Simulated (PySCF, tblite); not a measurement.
**C₃H₁₀SSeSi₂: geometry, infrared bands and NMR shifts**

What infrared bands and NMR shifts should C₃H₁₀SSeSi₂ (`CC(=S)[Se][SiH2]C[SiH3]`) show?

The runs use tblite 0.8.0 and PySCF 2.14.0, with density-fitted response routines of our own; the level of theory stands in each step. All values are computed, except where a source is named. Atoms count from 0, in the outputs and in this text.

## 1. Starting geometry

17 atoms, charge 0, multiplicity 1; geometry from: force field or distance geometry start.

Bonds of the start (Å): C0–C1 1.49, C1–S2 1.42, C1–Se3 1.92, Se3–Si4 2.25, Si4–C5 1.85, C5–Si6 1.86, C0–H7 1.11, C0–H8 1.11, C0–H9 1.14, Si4–H10 1.45, Si4–H11 1.49, C5–H12 1.11, C5–H13 1.12, Si6–H14 1.46, Si6–H15 1.47, Si6–H16 1.47.

## 2. Optimising the geometry with GFN2-xTB

Job settings and geometry (Å):

```
{"job": {"kind": "relax", "xc": "GFN2-xTB", "basis": "xTB"}, "charge": 0, "multiplicity": 1}
C     -3.447300     0.302400     0.782400
C     -2.540900     0.537200    -0.374800
S     -2.982000     0.291800    -1.700100
Se    -0.749900     1.150300    -0.029500
Si     0.756400     0.123400    -1.344400
C      2.438700    -0.044700    -0.594800
Si     2.520900     0.491100     1.181800
H     -2.904400    -0.291500     1.546300
H     -3.687700     1.305000     1.184600
H     -4.415100    -0.195600     0.458000
H      0.252600    -1.189900    -1.715700
H      0.955200     0.865900    -2.623400
H      2.778900    -1.100700    -0.624600
H      3.218300     0.537200    -1.148200
H      1.334400     1.219900     1.629700
H      3.692700     1.359900     1.362800
H      2.772100    -0.700200     2.000000
```

Run with:

```
$ OMP_NUM_THREADS=1 python probes_run.py task.json out
```

One launch serves the whole session: the jobs run in the order shown.

Log:

```text
step      E/eV     max force
  0    -580.40821   15.508
  1    -581.26592    6.279
  2    -581.68767    3.610
  3    -581.88959    2.240
  4    -581.94445    0.542
  5    -581.97827    0.414
  6    -582.01686    0.407
  7    -582.02590    0.327
  8    -582.04392    0.266
  9    -582.05655    0.426
 10    -582.06972    0.398
 11    -582.07961    0.371
 12    -582.08918    0.363
 13    -582.09803    0.378
 14    -582.10693    0.399
 15    -582.11462    0.300
 16    -582.12206    0.224
 17    -582.12906    0.231
 18    -582.13468    0.275
 19    -582.14008    0.260
 20    -582.14635    0.193
 21    -582.15270    0.211
 22    -582.15890    0.226
 23    -582.16457    0.252
 24    -582.16998    0.262
 25    -582.17633    0.264
 26    -582.18374    0.264
 27    -582.19160    0.274
 28    -582.19950    0.259
 29    -582.20625    0.218
 30    -582.21173    0.225
 31    -582.21773    0.193
 32    -582.22406    0.207
 33    -582.22966    0.210
 34    -582.23443    0.167
 35    -582.23871    0.199
 36    -582.24290    0.235
 37    -582.24717    0.240
 38    -582.25052    0.142
 39    -582.25240    0.125
 40    -582.25458    0.142
 41    -582.25727    0.168
 42    -582.26379    0.259
 43    -582.26910    0.264
 44    -582.27452    0.187
 45    -582.27845    0.181
 46    -582.28223    0.185
 47    -582.28565    0.146
 48    -582.28866    0.112
 49    -582.29077    0.099
 50    -582.29259    0.119
 51    -582.29508    0.138
 52    -582.29902    0.188
 53    -582.30411    0.201
 54    -582.30899    0.168
 55    -582.31298    0.159
 56    -582.31618    0.144
 57    -582.31918    0.116
 58    -582.32166    0.138
 59    -582.32414    0.100
 60    -582.32596    0.099
 61    -582.32780    0.089
 62    -582.32999    0.127
 63    -582.33259    0.144
 64    -582.33432    0.109
 65    -582.33517    0.072
 66    -582.33566    0.063
 67    -582.33618    0.067
 68    -582.33659    0.050
 69    -582.33690    0.052
 70    -582.33722    0.060
 71    -582.33765    0.057
 72    -582.33815    0.056
 73    -582.33857    0.050
 74    -582.33886    0.036
 75    -582.33910    0.035
 76    -582.33939    0.041
 77    -582.33976    0.044
 78    -582.34020    0.050
 79    -582.34067    0.056
 80    -582.34113    0.055
 81    -582.34159    0.057
 82    -582.34200    0.061
 83    -582.34243    0.061
 84    -582.34305    0.072
 85    -582.34391    0.075
 86    -582.34477    0.064
 87    -582.34537    0.047
 88    -582.34572    0.037
 89    -582.34597    0.033
 90    -582.34626    0.038
 91    -582.34659    0.037
 92    -582.34683    0.030
 93    -582.34701    0.037
 94    -582.34721    0.041
 95    -582.34751    0.050
 96    -582.34790    0.054
 97    -582.34829    0.040
 98    -582.34861    0.038
 99    -582.34886    0.032
100    -582.34910    0.041
101    -582.34938    0.047
102    -582.34967    0.045
103    -582.34993    0.044
104    -582.35020    0.043
105    -582.35055    0.047
106    -582.35104    0.048
107    -582.35156    0.039
108    -582.35192    0.038
109    -582.35214    0.038
110    -582.35232    0.039
111    -582.35256    0.048
112    -582.35287    0.045
113    -582.35314    0.041
114    -582.35332    0.045
115    -582.35357    0.042
116    -582.35389    0.044
117    -582.35427    0.046
118    -582.35453    0.043
119    -582.35474    0.045
120    -582.35494    0.045
121    -582.35518    0.046
122    -582.35546    0.050
123    -582.35583    0.047
124    -582.35625    0.049
125    -582.35664    0.050
126    -582.35701    0.068
127    -582.35752    0.073
128    -582.35833    0.109
129    -582.35971    0.128
130    -582.36094    0.095
131    -582.36150    0.083
132    -582.36224    0.082
133    -582.36273    0.062
134    -582.36343    0.060
135    -582.36416    0.067
136    -582.36552    0.082
137    -582.36676    0.072
138    -582.36761    0.061
139    -582.36799    0.056
140    -582.36823    0.033
141    -582.36836    0.035
142    -582.36853    0.033
143    -582.36878    0.043
144    -582.36920    0.047
145    -582.36951    0.034
146    -582.36976    0.031
147    -582.36993    0.033
148    -582.37012    0.039
149    -582.37033    0.038
150    -582.37057    0.039
151    -582.37077    0.027
152    -582.37092    0.028
153    -582.37106    0.043
154    -582.37128    0.049
155    -582.37166    0.062
156    -582.37223    0.065
157    -582.37296    0.067
158    -582.37382    0.070
159    -582.37479    0.081
160    -582.37574    0.110
161    -582.37676    0.082
162    -582.37774    0.066
163    -582.37892    0.068
164    -582.37967    0.090
165    -582.38082    0.176
166    -582.38109    0.171
167    -582.38381    0.109
168    -582.38600    0.077
169    -582.38818    0.098
170    -582.38880    0.070
171    -582.38946    0.053
172    -582.39009    0.065
173    -582.39060    0.057
174    -582.39090    0.067
175    -582.39139    0.061
176    -582.39166    0.037
177    -582.39204    0.038
178    -582.39225    0.041
179    -582.39247    0.043
180    -582.39266    0.035
181    -582.39282    0.031
182    -582.39294    0.025
183    -582.39304    0.025
184    -582.39312    0.021
185    -582.39318    0.020
186    -582.39322    0.016
187    -582.39325    0.014
188    -582.39329    0.013
189    -582.39332    0.012
190    -582.39334    0.014
191    -582.39336    0.012
192    -582.39338    0.013
193    -582.39340    0.010
```

Relaxation path: (not every step is listed)

```tsv
step	energy from step 0 (eV)	largest force (eV/Å)
0	0.0000	15.5081
1	-0.8577	6.2794
2	-1.2795	3.6097
3	-1.4814	2.2401
4	-1.5362	0.5423
5	-1.5701	0.4143
6	-1.6086	0.4071
7	-1.6177	0.3271
8	-1.6357	0.2659
26	-1.7755	0.2637
44	-1.8663	0.1873
62	-1.9218	0.1275
80	-1.9329	0.0554
98	-1.9404	0.0383
116	-1.9457	0.0438
134	-1.9552	0.0603
152	-1.9627	0.0276
170	-1.9806	0.0702
188	-1.9851	0.0133
189	-1.9851	0.0121
190	-1.9851	0.0139
191	-1.9851	0.0122
192	-1.9852	0.0125
193	-1.9852	0.0099
```

Close pairs (by a distance rule), those that changed most:

```tsv
bond	before (Å)	after (Å)	change (Å)
C1–S2	1.418	1.631	+0.213
Se3–Si4	2.248	2.326	+0.078
C5–Si6	1.857	1.907	+0.050
C0–H9	1.136	1.088	-0.048
Si4–C5	1.849	1.896	+0.046
C1–Se3	1.924	1.884	-0.041
Si4–H11	1.492	1.462	-0.030
C5–H13	1.119	1.091	-0.029
```

The end geometry stands in the next job.

## 3. Infrared spectrum with GFN2-xTB

Job settings and geometry (Å):

```
{"job": {"kind": "ir", "xc": "GFN2-xTB", "basis": "xTB"}, "charge": 0, "multiplicity": 1}
C     -3.655229     0.638807     0.468766
C     -2.416104     0.205081    -0.232159
S     -2.438765    -0.877617    -1.451542
Se    -0.818201     0.964604     0.414291
Si     0.608707    -0.129114    -1.061734
C      2.336635     0.528028    -0.642917
Si     2.938555     0.233029     1.142446
H     -3.696892     0.165879     1.452601
H     -3.651661     1.718803     0.624143
H     -4.536460     0.345783    -0.097398
H      0.465017    -1.556891    -0.792313
H      0.173441     0.261655    -2.402018
H      3.037489     0.070215    -1.338550
H      2.363071     1.599885    -0.842696
H      2.011568     0.882583     2.071978
H      4.273697     0.818598     1.280699
H      2.998132    -1.207836     1.396494
```

Log:

```text
mode    cm-1     km/mol
  1      32.9      0.04
  2      42.7      2.35
  3      55.2      0.76
  4      75.0      2.85
  5      79.1      3.29
  6     106.4      1.89
  7     139.0      1.64
  8     206.9      2.02
  9     253.3      0.71
 10     284.8      6.21
 11     333.6     35.71
 12     377.3      0.09
 13     451.1     32.58
 14     492.4     20.19
 15     496.1     36.18
 16     516.6     27.08
 17     583.9      2.33
 18     631.5     89.39
 19     696.3     85.12
 20     721.0    331.52
 21     738.7    279.77
 22     777.1    296.20
 23     785.9    187.65
 24     793.0    373.34
 25     818.4     40.11
 26     849.7    127.32
 27     978.3      7.04
 28    1017.2      4.70
 29    1083.8    103.09
 30    1131.9     84.21
 31    1208.9     97.66
 32    1378.5     28.74
 33    1442.4      9.79
 34    1445.3      0.06
 35    1445.7      1.28
 36    2249.7    279.54
 37    2254.6    213.90
 38    2258.8    241.84
 39    2261.4    200.92
 40    2282.2    327.95
 41    2969.1      4.89
 42    2972.2     20.79
 43    2989.5      6.99
 44    2997.0     22.31
 45    3036.1      8.37
```

The strongest bands and the atoms that carry them (share of the mass-weighted mode):

```tsv
cm⁻¹	km/mol	atoms
721	331.5	C5 21 %, H11 16 %, H10 16 %, H12 16 %
739	279.8	H11 40 %, H10 37 %
777	296.2	H16 56 %, H14 28 %
793	373.3	H15 29 %, H14 22 %, H16 19 %, Si6 16 %
2250	279.5	H14 88 %
2255	213.9	H16 62 %, H15 14 %, H11 11 %
2259	241.8	H15 73 %, H16 23 %
2282	327.9	H10 90 %
```

## 4. NMR shieldings: PBE0/pcSseg-1

The job, as its differences from that of step 3:

```diff
@@ -1,2 +1,2 @@
-{"job": {"kind": "ir", "xc": "GFN2-xTB", "basis": "xTB"}, "charge": 0, "multiplicity": 1}
+{"job": {"kind": "nmr", "xc": "PBE0", "basis": "pcSseg-1"}, "charge": 0, "multiplicity": 1}
 C     -3.655229     0.638807     0.468766
```

Method: GIAO PBE0/pcSseg-1 NMR shielding, non-relativistic, gas phase.

Log:

```text
coarse grid: 66736 points
cycle   1  E = -3497.8908091028  dE = -5.237e-01  |g| = 7.914e-01  |ddm| = 4.027e+00
cycle   2  E = -3497.8052885185  dE =  8.552e-02  |g| = 8.238e-01  |ddm| = 1.247e+00
cycle   3  E = -3497.9206135456  dE = -1.153e-01  |g| = 3.477e-01  |ddm| = 1.244e+00
cycle   4  E = -3497.9540067237  dE = -3.339e-02  |g| = 9.127e-02  |ddm| = 5.064e-01
cycle   5  E = -3497.9560742335  dE = -2.068e-03  |g| = 2.012e-02  |ddm| = 1.051e-01
cycle   6  E = -3497.9561896473  dE = -1.154e-04  |g| = 6.375e-03  |ddm| = 3.621e-02
cycle   7  E = -3497.9562016650  dE = -1.202e-05  |g| = 2.208e-03  |ddm| = 1.123e-02
cycle   8  E = -3497.9562027302  dE = -1.065e-06  |g| = 4.184e-04  |ddm| = 2.752e-03
final grid: 136016 points
cycle   9  E = -3497.9562388819  dE =  3.306e-08  |g| = 6.105e-04  |ddm| = 1.630e-03
cycle  10  E = -3497.9562386804  dE =  2.015e-07  |g| = 1.043e-03  |ddm| = 1.749e-03
cycle  11  E = -3497.9562389831  dE = -3.027e-07  |g| = 1.641e-04  |ddm| = 1.118e-03
cycle  12  E = -3497.9562389899  dE = -6.851e-09  |g| = 2.134e-05  |ddm| = 1.936e-04
cycle  13  E = -3497.9562389900  dE = -1.291e-10  |g| = 4.970e-06  |ddm| = 3.913e-05
converged SCF energy = -3497.9562389900

GIAO shielding tensors (ppm)
atom      isotropic    diamagn.    paramagn.     s11        s22        s33       span
  0 C      140.007     246.552    -106.546    114.964    118.340    186.716     71.752
  1 C      -85.340     259.488    -344.828   -239.921   -139.586    123.487    363.408
  2 S     -410.598    1058.659   -1469.257  -1359.860   -321.374    449.439   1809.299
  3 Se    1175.167    3005.084   -1829.917    132.447   1183.536   2209.518   2077.070
  4 Si     375.864     879.695    -503.831    352.647    377.905    397.042     44.395
  5 C      197.738     258.560     -60.822    190.465    198.810    203.940     13.475
  6 Si     420.761     879.384    -458.623    393.965    404.559    463.759     69.794
  7 H       28.345      27.966       0.379     24.956     27.539     32.542      7.586
  8 H       28.283      28.559      -0.276     23.955     28.543     32.351      8.395
  9 H       28.462      27.684       0.779     24.561     27.568     33.257      8.696
 10 H       26.776      29.955      -3.179     22.983     25.706     31.639      8.656
 11 H       26.532      29.684      -3.152     22.002     25.523     32.072     10.070
 12 H       31.720      29.652       2.068     26.053     28.716     40.392     14.339
 13 H       31.572      31.703      -0.131     26.712     29.223     38.780     12.068
 14 H       27.869      29.809      -1.941     22.771     28.988     31.847      9.075
 15 H       27.611      28.061      -0.451     23.791     25.097     33.944     10.153
 16 H       27.738      28.944      -1.206     24.544     25.906     32.764      8.220
```

Run time: 61 s. Hardware: 1 thread of Arm Neoverse V2, shared host; peak memory 1.1 GiB.

The references, computed at this level on geometries of the same kind, shield at (ppm): 1H TMS 31.72, 13C TMS 186.9, 29Si TMS 349.2, 77Se Me2Se 1758, 33S CS2 504. Their shielding less the atom's gives the shift. The references are single molecules in the gas phase. Atoms listed in one row are averaged.

```tsv
atoms	environment	σ (ppm)	δ (ppm)
C1	thiocarbonyl carbon	-85.3	272.3
C0	methyl carbon	140.0	46.9
C5	sp3 CH2 bonded to 2 Si	197.7	-10.8
H10, H11	hydrogen on a silicon bonded to C, Se	26.65	5.06
H14, H15, H16	hydrogen on a silicon bonded to C	27.74	3.98
H7, H8, H9	hydrogen on a methyl carbon	28.36	3.35
H12, H13	hydrogen on an sp3 CH2 bonded to 2 Si	31.65	0.07
S2	thione sulfur	-411	914
Se3	selenium bonded to C, Si	1175	583
Si4	silicon bonded to C, Se, 2 H	375.9	-26.7
Si6	silicon bonded to C, 3 H	420.8	-71.6
```

Charges from the same density, by scheme (e):

```tsv
atoms	Mulliken	IAO	Hirshfeld	ESP fit
C0	-0.14	-0.43	-0.12	-0.37
C1	-0.41	-0.18	0.01	0.10
S2	-0.05	-0.10	-0.11	-0.19
Se3	-0.21	-0.01	0.00	-0.19
Si4	0.65	0.65	0.29	0.41
C5	-0.87	-0.83	-0.25	-0.42
Si6	0.49	0.61	0.31	0.43
```

Mayer bond orders: C0–C1 0.98, C1–S2 1.76, C1–Se3 1.11, Se3–Si4 0.81, Si4–C5 0.91, C5–Si6 0.91.

The fields below are evaluated on a grid from the run's orbitals.

Frontier orbitals at PBE0/pcSseg-1, with the share of their density that lies nearest to each atom:

```tsv
orbital	energy (eV)	lies on
HOMO	-6.45	S2 74 %; Se3 9 %
LUMO	-2.00	C1 42 %; S2 35 %; Se3 11 %
```

ELF in a plane through or near 7 of the atoms.

Values, 10 rows by 14 columns:
```
0.00 0.00 0.00 0.00 0.00 0.00 0.00 0.00 0.00 0.00 0.00 0.00 0.00 0.00
0.00 0.00 0.00 0.00 0.01 0.06 0.00 0.00 0.00 0.00 0.00 0.00 0.00 0.00
0.00 0.00 0.13 0.08 0.71 1.00 0.03 0.10 0.17 0.00 0.03 0.01 0.00 0.00
0.00 0.01 1.00 0.98 0.56 1.00 0.03 0.84 0.80 0.02 0.63 0.18 0.00 0.00
0.00 0.02 0.99 0.96 0.48 0.37 0.13 0.28 0.20 0.31 0.49 0.65 0.22 0.00
0.00 0.00 0.04 0.12 0.84 0.77 0.37 0.86 0.55 0.32 0.57 1.00 0.94 0.00
0.00 0.00 0.00 0.74 0.99 0.80 0.82 0.25 0.11 0.77 0.29 0.03 0.01 0.00
0.00 0.00 0.00 0.44 0.90 0.08 0.94 0.95 0.31 0.81 0.71 0.12 0.00 0.00
0.00 0.00 0.00 0.00 0.00 0.00 0.73 0.58 0.04 0.26 0.16 0.00 0.00 0.00
0.00 0.00 0.00 0.00 0.00 0.00 0.00 0.00 0.00 0.00 0.00 0.00 0.00 0.00
```
The map spans 14.3 Å across and 9.8 Å up, centred on the molecule. Atoms in the plane (x, y in Å): C0 (3.6, 0.6), C1 (2.4, -0.2), Si4 (-0.6, -1.1), H9 (4.5, 0.0), H12 (-3.0, -1.4), H14 (-2.1, 2.1), H15 (-4.3, 1.3).

On the surface of density 0.002 e/bohr³ the electrostatic potential runs from -0.94 V near S2 to 1.12 V near H12.

## 5. Summary of results

| quantity | value |
| --- | --- |
| strongest single infrared mode (GFN2-xTB) | 793 cm⁻¹, 373 km/mol |
| zero-point energy (GFN2-xTB) | 69.7 kcal/mol |
| 13C shifts against TMS (PBE0/pcSseg-1) | 272.3, 46.9, -10.8 ppm |
| 1H shifts against TMS (PBE0/pcSseg-1, means over atoms taken as alike) | 5.06, 3.98, 3.35, 0.07 ppm |
| 33S shifts against CS2 (PBE0/pcSseg-1) | 914 ppm |
| 77Se shifts against Me2Se (PBE0/pcSseg-1) | 583 ppm |
| 29Si shifts against TMS (PBE0/pcSseg-1) | -26.7, -71.6 ppm |
| surface potential, least and greatest | -0.94 V and 1.12 V |

What this shows: Over 193 steps the energy fell by 1.985 eV; of the close pairs, C1–S2 changed most, 1.418 to 1.631 Å. All 45 modes are real, so the xTB geometry is a minimum. The strongest single mode, at 793 cm⁻¹, is spread over several atoms, H15, H14, H16, Si6 among them. GFN2-xTB is a fitted tight-binding method: band positions and strengths are rough. Its intensities can rank the bands wrongly. C1 (thiocarbonyl carbon) lies farthest downfield among carbon, at 272.3 ppm; the small n→π* gap of C=S deshields it strongly. At PBE0/pcSseg-1: The widest tensor belongs to Se3: span 2077 ppm, with a paramagnetic part of -1830 ppm. By nearest atom (PBE0/pcSseg-1), the HOMO sits on S2 74 %; Se3 9 % and the LUMO on C1 42 %; S2 35 %. Spin-orbit coupling is left out, which matters for shieldings and couplings at and beside the heavy atoms.
